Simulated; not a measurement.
# NiF2: the cost of one run

Program: an electronic-structure code. Level of theory: DFT PBE, scalar-relativistic, plane waves, PAW. These are calculated values, not measurements.

1 further run of the same task is left out (it didn't finish).

## (1) The system as given

Symmetry: R-3m, No. 166, trigonal system. Conventional cell: a = 2.952 Å, b = 2.952 Å, c = 13.374 Å, α = 90.00°, β = 90.00°, γ = 120.00°. Ni (site symmetry -3m) has 6 F at 2.04 Å as nearest neighbours. Around F (site symmetry 3m) lie 3 Ni at 2.04 Å.

As a file:

```cif
data_structure
_symmetry_space_group_name_H-M 'P 1'
_symmetry_Int_Tables_number 1
_cell_length_a 4.7728
_cell_length_b 4.7728
_cell_length_c 4.7728
_cell_angle_alpha 36.030
_cell_angle_beta 36.030
_cell_angle_gamma 36.030
_cell_volume 33.65
loop_
_atom_site_label
_atom_site_type_symbol
_atom_site_fract_x
_atom_site_fract_y
_atom_site_fract_z
_atom_site_occupancy
Ni1 Ni 0.00000 0.00000 0.00000 1
F1 F 0.75000 0.75000 0.75000 1
F2 F 0.25000 0.25000 0.25000 1
```

This is candidate A: cadmium chloride type (R-3m, No. 166).

(A quick probe on a coarse mesh, which set the mesh and smearing, is not shown.)

## (3) Coarse relaxation (candidate A)

input.yaml reads:

```yaml
crystal:
  lattice:
    - [1.4760734732, 0.8522114171, 4.4581194878]
    - [-1.4760734732, 0.8522114171, 4.4581194878]
    - [0.0, -1.7044228342, 4.4581194878]
  atoms:
    - { symbol: Ni, position: [0.0, 0.0, 0.0], spin: 1.8 }
    - { symbol: F, position: [0.75, 0.75, 0.75], spin: 0.17 }
    - { symbol: F, position: [0.25, 0.25, 0.25], spin: 0.17 }
basis:
  ecutwfc: 420
kpoints:
  mp_grid: { grid: [6, 6, 6] }
hamiltonian:
  xc: pbe
scf:
  occupations: { method: gaussian, width: 0.1 }
  lower_state_search: "off"
output:
  forces: true
  stress: true
  eigenvalues: true
  populations: true
magnetization:
  spin_polarized: true
relax:
  adjacent_minimum: "off"
  f_tol: 0.04
  max_steps: 70
  cell: { stress_tol: 0.4 }
```

Run with:

```sh
dft run input.yaml --threads 1 --pin off --max-ram 2560MiB --backend cpu --events-out ev --progress --plain --runs-dir out
```

Q: Estimate wall time and peak memory on 1 thread of Intel Xeon Platinum 8375C at 2.90GHz (Ice Lake), shared host.

About 31 s, with a peak of 0.4 GiB.
